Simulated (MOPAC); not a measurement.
# C3H8Cl3NSi (SMILES CC(C)N[Si](Cl)(Cl)Cl): PM6-D3H4

What is the vertical ionisation energy of C3H8Cl3NSi at PM6-D3H4? 

The results are computed with MOPAC 23.2.5.

1 further run of the same task is left out (it didn't finish).

## Step 1: Starting point

The species is C3H8Cl3NSi (16 atoms), meant as a singlet with charge 0. SMILES: `CC(C)N[Si](Cl)(Cl)Cl`. The shape was relaxed beforehand at PM6-D3H4. This is one conformer, not always the lowest.

Bond lengths: C1–C2 1.537 Å, C2–C3 1.537 Å, C2–N4 1.498 Å, N4–Si5 1.693 Å, Si5–Cl6 2.006 Å, Si5–Cl7 2.006 Å, Si5–Cl8 2.006 Å, C1–H9 1.112 Å, C1–H10 1.112 Å, C1–H11 1.115 Å, C2–H12 1.128 Å, C3–H13 1.115 Å, C3–H14 1.112 Å, C3–H15 1.112 Å, N4–H16 1.026 Å. Some angles: C1–C2–C3 111.7°, C1–C2–N4 109.6°, C3–C2–N4 109.6°, C2–N4–Si5 125.8°, N4–Si5–Cl6 110.7°, N4–Si5–Cl7 110.7°, N4–Si5–Cl8 107.5°, Cl6–Si5–Cl7 108.0°, Cl6–Si5–Cl8 109.9°, Cl7–Si5–Cl8 110.0°.

## Step 2: Vibrational wavenumbers at PM6-D3H4

File calc.mop:

```
PM6-D3H4 CHARGE=0 THERMO FORCE SINGLET AUX(PRECISION=6) THREADS=1
C3H8Cl3NSi frequencies
CC(C)N[Si](Cl)(Cl)Cl
C 0.395406 1 -1.798770 1 0.031741 1
C 0.369572 1 -0.295275 1 0.351480 1
C 0.045471 1 -0.034419 1 1.831484 1
N -0.647700 1 0.384436 1 -0.513488 1
Si -0.335305 1 1.621798 1 -1.625397 1
Cl 0.441043 1 3.224572 1 -0.703079 1
Cl 0.976343 1 1.010873 1 -3.014265 1
Cl -2.077136 1 2.108490 1 -2.493226 1
H 1.210949 1 -2.289356 1 0.607440 1
H -0.569544 1 -2.281830 1 0.298431 1
H 0.582057 1 -1.949940 1 -1.057153 1
H 1.382417 1 0.143419 1 0.118309 1
H -0.006321 1 1.063668 1 2.018619 1
H -0.928014 1 -0.490123 1 2.114694 1
H 0.843493 1 -0.470777 1 2.471676 1
H -1.593987 1 0.019610 1 -0.360135 1
```

Command:

```sh
$ mopac calc.mop
```

calc.out:

```text
MOPAC v23.2.5
PM6-D3H4 CALCULATION RESULTS
[...]
           Empirical Formula: C3 H8 N Si Cl3  =    16 atoms
      MOLECULAR POINT GROUP   :   Cs
[...]
 DIPOLE           X         Y         Z       TOTAL
 POINT-CHG.    -1.751     2.515     0.820     3.172
 HYBRID        -0.174     0.250    -0.395     0.498
 SUM           -1.925     2.765     0.425     3.396
          GRADIENT NORM =   0.03629
[...]
         ENERGY IS NOT MEANINGFULL. ZERO POINT ENERGY PRINTED
[...]
 FREQUENCY           -27.39         C  1 -- C  2         +14.1% (-99.9%)      0.0%
[...]
 FREQUENCY            24.45         C  2 -- C  3         +14.1% (999.0%)      0.0%
[...]
 FREQUENCY          2679.79         C  1 -- H 10         +24.3% ( 50.7%)     99.5%
[...]
 FREQUENCY          2767.40         N  4 -- H 16         +98.0% ( 99.5%)    100.0%
[...]
 FREQUENCY          2853.44         C  3 -- H 14         +17.2% ( 39.0%)     98.2%
[...]
 FREQUENCY          2856.51         C  1 -- H 10         +17.4% ( 39.2%)     97.8%
[...]
   TEMP. (K)   PARTITION FUNCTION   H.O.F.    ENTHALPY  HEAT CAPACITY ENTROPY
                                   KCAL/MOL   CAL/MOLE    CAL/K/MOL  CAL/K/MOL
 298.00  VIB.     0.4840D+05                  5621.8898    32.0551    40.3018
         ROT.     0.1229D+07                   888.2803     2.9808    30.8449
         INT.     0.5948D+11                  6510.1701    35.0359    71.1466
         TRA.     0.2583D+28                  1480.4672     4.9680    41.6687
         TOT.                     -143.658    7990.6373    40.0039   112.8153
 200.00  VIB.     0.1783D+04                  2845.3853    24.5506    29.1029
         ROT.     0.6757D+06                   596.1613     2.9808    29.6562
[...]
           FORCE CONSTANT IN CARTESIAN COORDINATES (Millidynes/A)
    ATOM   CHEMICAL       X               Y               Z
   NUMBER   SYMBOL  FORCE CONSTANT  FORCE CONSTANT  FORCE CONSTANT
      1       C        6.823340        6.388717        6.360391
      2       C        7.232386        7.202740        7.218946
      3       C        6.434686        6.777575        6.360188
      4       N        3.775990        6.392196        6.685919
      5      Si        4.663891        5.742490        4.122859
      6      Cl        2.019646        0.190319        0.697102
      7      Cl        0.660325        1.553976        0.692767
      8      Cl        0.282849        0.404818        2.311681
      9       H        1.133806        1.246805        3.136202
     10       H        1.203452        1.550312        2.803474
[...]
 * JOB ENDED NORMALLY *
[...]
```

Wall time 0.54 s (1 thread of Intel Xeon 6975P-C (Granite Rapids), shared host).

## Step 3: The doublet cation: a single-point energy at PM6-D3H4

File c3h8cl3nsi.mop:

```
PM6-D3H4 1SCF CHARGE=1 DISP AUX(PRECISION=9) THREADS=1
C3H8Cl3NSi energy

C      0.395406 1    -1.798770 1     0.031741 1
C      0.369572 1    -0.295275 1     0.351480 1
C      0.045471 1    -0.034419 1     1.831484 1
N     -0.647700 1     0.384436 1    -0.513488 1
Si    -0.335305 1     1.621798 1    -1.625397 1
Cl     0.441043 1     3.224572 1    -0.703079 1
Cl     0.976343 1     1.010873 1    -3.014265 1
Cl    -2.077136 1     2.108490 1    -2.493226 1
H      1.210949 1    -2.289356 1     0.607440 1
H     -0.569544 1    -2.281830 1     0.298431 1
H      0.582057 1    -1.949940 1    -1.057153 1
H      1.382417 1     0.143419 1     0.118309 1
H     -0.006321 1     1.063668 1     2.018619 1
H     -0.928014 1    -0.490123 1     2.114694 1
H      0.843493 1    -0.470777 1     2.471676 1
H     -1.593987 1     0.019610 1    -0.360135 1
```

Command:

```sh
$ mopac c3h8cl3nsi.mop
```

c3h8cl3nsi.out:

```text
MOPAC v23.2.5
PM6-D3H4 CALCULATION RESULTS
[...]
           Empirical Formula: C3 H8 N Si Cl3  =    16 atoms
      MOLECULAR POINT GROUP   :   Cs
[...]
     SCF FIELD WAS ACHIEVED
[...]
                              SUM =         65.77472 KCAL/MOL = FINAL HEAT OF FORMATION
          TOTAL ENERGY            =      -1488.82534 EV
          ELECTRONIC ENERGY       =      -6423.63359 EV
          CORE-CORE REPULSION     =       4934.80825 EV
          COSMO AREA              =        191.78 SQUARE ANGSTROMS
          COSMO VOLUME            =        203.29 CUBIC ANGSTROMS
          IONIZATION POTENTIAL    =         15.232780 EV
          ALPHA SOMO LUMO (EV)    =        -15.285 -5.301
          BETA  SOMO LUMO (EV)    =        -15.233 -8.356
          NO. OF ALPHA ELECTRONS  =         25
          NO. OF BETA  ELECTRONS  =         24
          MOLECULAR WEIGHT        =        192.5474         POINT GROUP:  Cs
[...]
              NET ATOMIC CHARGES AND DIPOLE CONTRIBUTIONS
  ATOM NO.   TYPE          CHARGE      No. of ELECS.   s-Pop       p-Pop       d-Pop
    1          C          -0.493452        4.4935     1.10421     3.38924
    2          C           0.036022        3.9640     1.11036     2.85362
    3          C          -0.492084        4.4921     1.10421     3.38787
    4          N          -0.106487        5.1065     1.53001     3.57648
    5         Si           0.567689        3.4323     0.97259     1.36902     1.09071
    6         Cl          -0.041119        7.0411     1.99348     5.04461     0.00304
    7         Cl          -0.042058        7.0421     1.99348     5.04554     0.00304
    8         Cl          -0.054017        7.0540     1.99364     5.05733     0.00304
    9          H           0.212573        0.7874     0.78743
   10          H           0.185382        0.8146     0.81462
   11          H           0.185349        0.8147     0.81465
   12          H           0.177078        0.8229     0.82292
[...]
 DIPOLE           X         Y         Z       TOTAL
 POINT-CHG.    -0.234    -4.882     4.636     6.736
 HYBRID        -0.535    -0.193     0.068     0.573
 SUM           -0.769    -5.075     4.703     6.962
[...]
                    (S**2)  =    0.763218
[...]
 * JOB ENDED NORMALLY *
[...]
```

Wall time 0.06 s (1 thread of Intel Xeon 6975P-C (Granite Rapids), shared host).

## Step 4: Results

At PM6-D3H4:

| quantity | value |
| --- | --- |
| run 2, PM6-D3H4: heat of formation | -143.7 kcal/mol |
| run 2, PM6-D3H4: lowest harmonic wavenumber | 27i cm⁻¹ (imaginary) |
| run 2, PM6-D3H4: highest harmonic wavenumber | 2857 cm⁻¹ |
| doublet cation: total energy | -54.71332 Eh |
| doublet cation: HOMO energy (over α and β) | -15.23 eV |
| doublet cation: LUMO energy (over α and β) | -8.36 eV |
| doublet cation: dispersion energy | -10.38 kJ/mol |
| doublet cation: heat of formation | 65.8 kcal/mol |
| doublet cation: ⟨S²⟩ | 0.763 |
| vertical ionisation energy (to the doublet cation) | 9.082 eV |

What this shows: Removing an electron at fixed nuclei costs 9.08 eV (209 kcal/mol). 1 mode is imaginary (lowest 27i cm⁻¹); so small a value may be numerical noise or a very soft motion.
